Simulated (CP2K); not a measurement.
**BLYP-D3(BJ)/DZVP-MOLOPT-SR-GTH (core potential) run of CH6B2O (SMILES BB(C)O)**

What is the vertical ionisation energy of CH6B2O at BLYP-D3(BJ)/DZVP-MOLOPT-SR-GTH (core potential)? 

The calculation is run with CP2K 2026.2.

1 further run of the same task is left out (set aside as unsound or not needed).

**1. The structure to begin with**

CH6B2O: 10 atoms, total charge 0, spin state singlet. SMILES: `BB(C)O`. The coordinates come from a PBE0-D4/def2-TZVP relaxation. This is one conformer, not always the lowest.

Bond lengths: B1–B2 1.681 Å, B2–C3 1.575 Å, B2–O4 1.367 Å, B1–H5 1.201 Å, B1–H6 1.200 Å, C3–H7 1.093 Å, C3–H8 1.094 Å, C3–H9 1.097 Å, O4–H10 0.959 Å. Some angles: B1–B2–C3 118.7°, B1–B2–O4 125.5°, C3–B2–O4 115.8°, B2–B1–H5 121.9°, B2–B1–H6 122.5°, B2–C3–H7 113.8°, B2–C3–H8 111.5°, B2–C3–H9 108.5°, B2–O4–H10 114.4°, H5–B1–H6 115.4°.

**2. The energy at BLYP-D3(BJ)/DZVP-MOLOPT-SR-GTH (core potential)**

mol.inp reads:

```
&FORCE_EVAL
    METHOD QUICKSTEP
    &DFT
        BASIS_SET_FILE_NAME BASIS_MOLOPT
        POTENTIAL_FILE_NAME GTH_POTENTIALS
        ! Quickstep
        &QS
            METHOD GPW
            EPS_DEFAULT 1.0E-10
        &END QS
        &MGRID
            CUTOFF 400
            REL_CUTOFF 50
            NGRIDS 4
        &END MGRID
        ! no periodic images
        &POISSON
            PERIODIC NONE
            POISSON_SOLVER MULTIPOLE
        &END POISSON
        &SCF
            SCF_GUESS ATOMIC
            EPS_SCF 1.0E-06
            MAX_SCF 30
            &OT
                MINIMIZER DIIS
                PRECONDITIONER FULL_ALL
            &END OT
            &OUTER_SCF
                EPS_SCF 1.0E-06
                MAX_SCF 5
            &END OUTER_SCF
        &END SCF
        ! functional
        &XC
            &XC_FUNCTIONAL BLYP
            &END XC_FUNCTIONAL
            &VDW_POTENTIAL
                POTENTIAL_TYPE PAIR_POTENTIAL
                &PAIR_POTENTIAL
                    TYPE DFTD3(BJ)
                    PARAMETER_FILE_NAME dftd3.dat
                    REFERENCE_FUNCTIONAL BLYP
                    R_CUTOFF 15
                &END PAIR_POTENTIAL
            &END VDW_POTENTIAL
        &END XC
        ! extra output
        &PRINT
            &MOMENTS
                PERIODIC F
                REFERENCE COM
                MAX_MOMENT 1
            &END MOMENTS
            &MO_CUBES
                NLUMO 5
                NHOMO -1
                WRITE_CUBE F
            &END MO_CUBES
            &HIRSHFELD OFF
            &END HIRSHFELD
        &END PRINT
    &END DFT
    ! atoms, cell and kinds
    &SUBSYS
        ! box in angstrom
        &CELL
            ABC 10.4 10.5 10.7
            PERIODIC NONE
        &END CELL
        &COORD
            UNIT bohr
            B     -2.1871690     1.5624256    -1.1755986
            B      0.5468867     0.0867384    -0.5121158
            C      0.7129937    -1.5773544     1.9505753
            O      2.7072216     0.2226097    -1.9235522
            H     -3.7991054     0.5897835    -2.4419041
            H     -2.7219615     3.5884009    -0.3065136
            H     -1.0327353    -2.5908145     2.3922043
            H      2.2684272    -2.9337998     1.8438058
            H      1.0822462    -0.3297572     3.5653463
            H      2.5800431     1.2846358    -3.3869561
        &END COORD
        &TOPOLOGY
            &CENTER_COORDINATES
            &END CENTER_COORDINATES
        &END TOPOLOGY
        &KIND B
            BASIS_SET DZVP-MOLOPT-SR-GTH-q3
            POTENTIAL GTH-BLYP-q3
        &END KIND
        &KIND C
            BASIS_SET DZVP-MOLOPT-SR-GTH-q4
            POTENTIAL GTH-BLYP-q4
        &END KIND
        &KIND O
            BASIS_SET DZVP-MOLOPT-SR-GTH-q6
            POTENTIAL GTH-BLYP-q6
        &END KIND
        &KIND H
            BASIS_SET DZVP-MOLOPT-SR-GTH-q1
            POTENTIAL GTH-BLYP-q1
        &END KIND
    &END SUBSYS
&END FORCE_EVAL
&GLOBAL
    PROJECT_NAME mol
    RUN_TYPE ENERGY
    PRINT_LEVEL MEDIUM
&END GLOBAL
```

Command:

```sh
$ OMP_NUM_THREADS=1 cp2k.psmp -i mol.inp -o mol.out
```

What it wrote:

```text
CP2K| version string:                                       CP2K version 2026.2
[...]
 GLOBAL| Method name                                                        CP2K
[...]
 GLOBAL| Run type                                                         ENERGY
[...]
 DFT| Spin restricted Kohn-Sham (RKS) calculation                            RKS
 DFT| Multiplicity                                                             1
[...]
 DFT| Charge                                                                   0
[...]
 FUNCTIONAL| BECKE88:
 FUNCTIONAL| LYP:
[...]
 QS| Method:                                                                 GPW
[...]
 QS| Density cutoff [a.u.]:                                                200.0
[...]
 QS| Relative density cutoff [a.u.]:                                        25.0
[...]
                             - Atoms:                                         10
[...]
                             - Spherical basis functions:                     82
[...]
 Number of electrons:                                                         22
[...]
     1 OT DIIS     0.15E+00    1.0     0.18881286       -28.6033311940 -2.86E+01
[...]
    26 OT DIIS     0.15E+00    1.0     0.00000070       -30.8668440516 -4.53E-11
  *** SCF run converged in    26 steps ***
[...]
  Overlap energy of the core charge distribution:               0.00000566398825
  Self energy of the core charge distribution:                -75.50719549650165
  Core Hamiltonian energy:                                     23.25640484924314
  Hartree energy:                                              30.85878081653070
  Exchange-correlation energy:                                 -9.46335661537602
  Dispersion energy:                                           -0.01148326951783
  Total energy:                                               -30.86684405163342
[...]
                     Mulliken Population Analysis
 #  Atom  Element  Kind  Atomic population                           Net charge
       1     B        1          3.233311                             -0.233311
       2     B        1          2.675216                              0.324784
       3     C        2          4.325812                             -0.325812
       4     O        3          6.210917                             -0.210917
       5     H        4          0.934639                              0.065361
       6     H        4          0.934614                              0.065386
       7     H        4          0.943239                              0.056761
       8     H        4          0.936355                              0.063645
       9     H        4          0.935643                              0.064357
      10     H        4          0.870253                              0.129747
 # Total charge                             22.000000                  0.000000
[...]
  Dipole moment [Debye]
    X= -0.1751660E+00 Y=  0.5840133E+00 Z= -0.6373064E+00  Total=      0.8819944
[...]
 WARNING : did not converge in ot_eigensolver
 number of iterations          299  exceeded maximum
 current gradient / target gradient   1.2097120045473021E-004  /    1.0000000000000001E-005
[...]
 HOMO - LUMO gap [eV] :    3.693563
 ENERGY| Total FORCE_EVAL ( QS ) energy [hartree]            -30.866844051633421
[...]
```

It took 29 s on 1 thread of Arm Neoverse V2, shared host; peak memory 0.9 GiB.

**3. The doublet cation at the same level**

molecule.inp reads:

```
&GLOBAL
    PROJECT molecule
    RUN_TYPE ENERGY
    PRINT_LEVEL MEDIUM
&END GLOBAL
&FORCE_EVAL
    METHOD Quickstep
    &DFT
        BASIS_SET_FILE_NAME BASIS_MOLOPT
        POTENTIAL_FILE_NAME GTH_POTENTIALS
        CHARGE 1
        MULTIPLICITY 2
        UKS T
        &QS
            METHOD GPW
            EPS_DEFAULT 1.0E-10
        &END QS
        # plane-wave cutoff in Ry
        &MGRID
            CUTOFF 400
            REL_CUTOFF 50
            NGRIDS 4
        &END MGRID
        &POISSON
            PERIODIC NONE
            POISSON_SOLVER MULTIPOLE
        &END POISSON
        &SCF
            SCF_GUESS ATOMIC
            EPS_SCF 1.0E-05
            MAX_SCF 40
            &OT
                MINIMIZER DIIS
                PRECONDITIONER FULL_ALL
            &END OT
            &OUTER_SCF
                EPS_SCF 1.0E-05
                MAX_SCF 2
            &END OUTER_SCF
        &END SCF
        # functional
        &XC
            &XC_FUNCTIONAL BLYP
            &END XC_FUNCTIONAL
            &VDW_POTENTIAL
                POTENTIAL_TYPE PAIR_POTENTIAL
                &PAIR_POTENTIAL
                    TYPE DFTD3(BJ)
                    PARAMETER_FILE_NAME dftd3.dat
                    REFERENCE_FUNCTIONAL BLYP
                    R_CUTOFF 15
                &END PAIR_POTENTIAL
            &END VDW_POTENTIAL
        &END XC
        # extra output
        &PRINT
            &MOMENTS
                PERIODIC F
                REFERENCE COM
                MAX_MOMENT 1
            &END MOMENTS
            &MO_CUBES
                NLUMO 2
                NHOMO -1
                WRITE_CUBE F
            &END MO_CUBES
            &HIRSHFELD OFF
            &END HIRSHFELD
        &END PRINT
    &END DFT
    # atoms, cell and kinds
    &SUBSYS
        # box in angstrom
        &CELL
            ABC 10.4 10.5 10.7
            PERIODIC NONE
        &END CELL
        &COORD
            B     -1.157400     0.826800    -0.622100
            B      0.289400     0.045900    -0.271000
            C      0.377300    -0.834700     1.032200
            O      1.432600     0.117800    -1.017900
            H     -2.010400     0.312100    -1.292200
            H     -1.440400     1.898900    -0.162200
            H     -0.546500    -1.371000     1.265900
            H      1.200400    -1.552500     0.975700
            H      0.572700    -0.174500     1.886700
            H      1.365300     0.679800    -1.792300
        &END COORD
        &TOPOLOGY
            &CENTER_COORDINATES
            &END CENTER_COORDINATES
        &END TOPOLOGY
        &KIND B
            BASIS_SET DZVP-MOLOPT-SR-GTH-q3
            POTENTIAL GTH-BLYP-q3
        &END KIND
        &KIND C
            BASIS_SET DZVP-MOLOPT-SR-GTH-q4
            POTENTIAL GTH-BLYP-q4
        &END KIND
        &KIND O
            BASIS_SET DZVP-MOLOPT-SR-GTH-q6
            POTENTIAL GTH-BLYP-q6
        &END KIND
        &KIND H
            BASIS_SET DZVP-MOLOPT-SR-GTH-q1
            POTENTIAL GTH-BLYP-q1
        &END KIND
    &END SUBSYS
&END FORCE_EVAL
```

Command:

```sh
$ OMP_NUM_THREADS=1 cp2k.psmp molecule.inp > molecule.out
```

What it wrote:

```text
CP2K| version string:                                       CP2K version 2026.2
[...]
 GLOBAL| Method name                                                        CP2K
[...]
 GLOBAL| Run type                                                         ENERGY
[...]
 DFT| Spin unrestricted (spin-polarized) Kohn-Sham calculation               UKS
 DFT| Multiplicity                                                             2
[...]
 DFT| Charge                                                                   1
[...]
 FUNCTIONAL| BECKE88:
 FUNCTIONAL| LYP:
[...]
 QS| Method:                                                                 GPW
[...]
 QS| Density cutoff [a.u.]:                                                200.0
[...]
 QS| Relative density cutoff [a.u.]:                                        25.0
[...]
                             - Atoms:                                         10
[...]
                             - Spherical basis functions:                     82
[...]
 Number of electrons:                                                         11
[...]
     1 OT DIIS     0.15E+00    1.8     0.10572174       -28.2122728645 -2.82E+01
[...]
    10 OT DIIS     0.15E+00    2.2     0.00000612       -30.5172232651 -8.50E-08
  *** SCF run converged in    10 steps ***
[...]
  Overlap energy of the core charge distribution:               0.00000566398639
  Self energy of the core charge distribution:                -75.50719549650165
  Core Hamiltonian energy:                                     22.83169433417833
  Hartree energy:                                              31.27911020178149
  Exchange-correlation energy:                                 -9.10935469906481
  Dispersion energy:                                           -0.01148326944088
  Total energy:                                               -30.51722326506114
[...]
                     Mulliken Population Analysis
 #  Atom  Element  Kind  Atomic population (alpha,beta) Net charge  Spin moment
       1     B        1         1.606091     1.290109     0.103800     0.315983
       2     B        1         1.372343     1.167511     0.460146     0.204831
       3     C        2         2.198546     1.996123    -0.194669     0.202424
       4     O        3         3.120080     2.951054    -0.071134     0.169027
       5     H        4         0.466638     0.432934     0.100428     0.033704
       6     H        4         0.467110     0.432324     0.100566     0.034786
       7     H        4         0.449234     0.455423     0.095343    -0.006188
       8     H        4         0.461320     0.427686     0.110993     0.033634
       9     H        4         0.447080     0.444906     0.108014     0.002174
      10     H        4         0.411557     0.401932     0.186511     0.009625
 # Total charge and spin       11.000000    10.000000     1.000000     1.000000
[...]
  Dipole moment [Debye]
    X= -0.1997217E+01 Y=  0.1171743E+01 Z= -0.4555145E+00  Total=      2.3599473
[...]
 HOMO - LUMO gap [eV] :    1.649658
 ENERGY| Total FORCE_EVAL ( QS ) energy [hartree]            -30.517223265061144
[...]
```

It took 1.8 min on 1 thread of Arm Neoverse V2, shared host; peak memory 1.1 GiB.

**4. What came out**

At BLYP-D3(BJ)/DZVP-MOLOPT-SR-GTH (core potential):

| quantity | value |
| --- | --- |
| singlet CH6B2O: total energy | -30.86684 Eh |
| singlet CH6B2O: dipole moment | 0.88 D |
| singlet CH6B2O: HOMO energy | -6.17 eV |
| singlet CH6B2O: LUMO energy | -2.47 eV |
| singlet CH6B2O: HOMO–LUMO gap | 3.69 eV |
| singlet CH6B2O: dispersion energy | -30.15 kJ/mol |
| doublet cation: total energy | -30.51722 Eh |
| doublet cation: HOMO energy (highest over α and β) | -14.02 eV |
| doublet cation: LUMO energy (lowest over α and β) | -12.81 eV |
| doublet cation: dispersion energy | -30.15 kJ/mol |
| doublet cation: ⟨S²⟩ | 0.753 |
| vertical ionisation energy (to the doublet cation) | 9.514 eV |

In words: The vertical ionisation energy comes to 9.51 eV (918 kJ/mol). The negative HOMO energy of the first species, 6.17 eV, lies 3.35 eV below that difference.
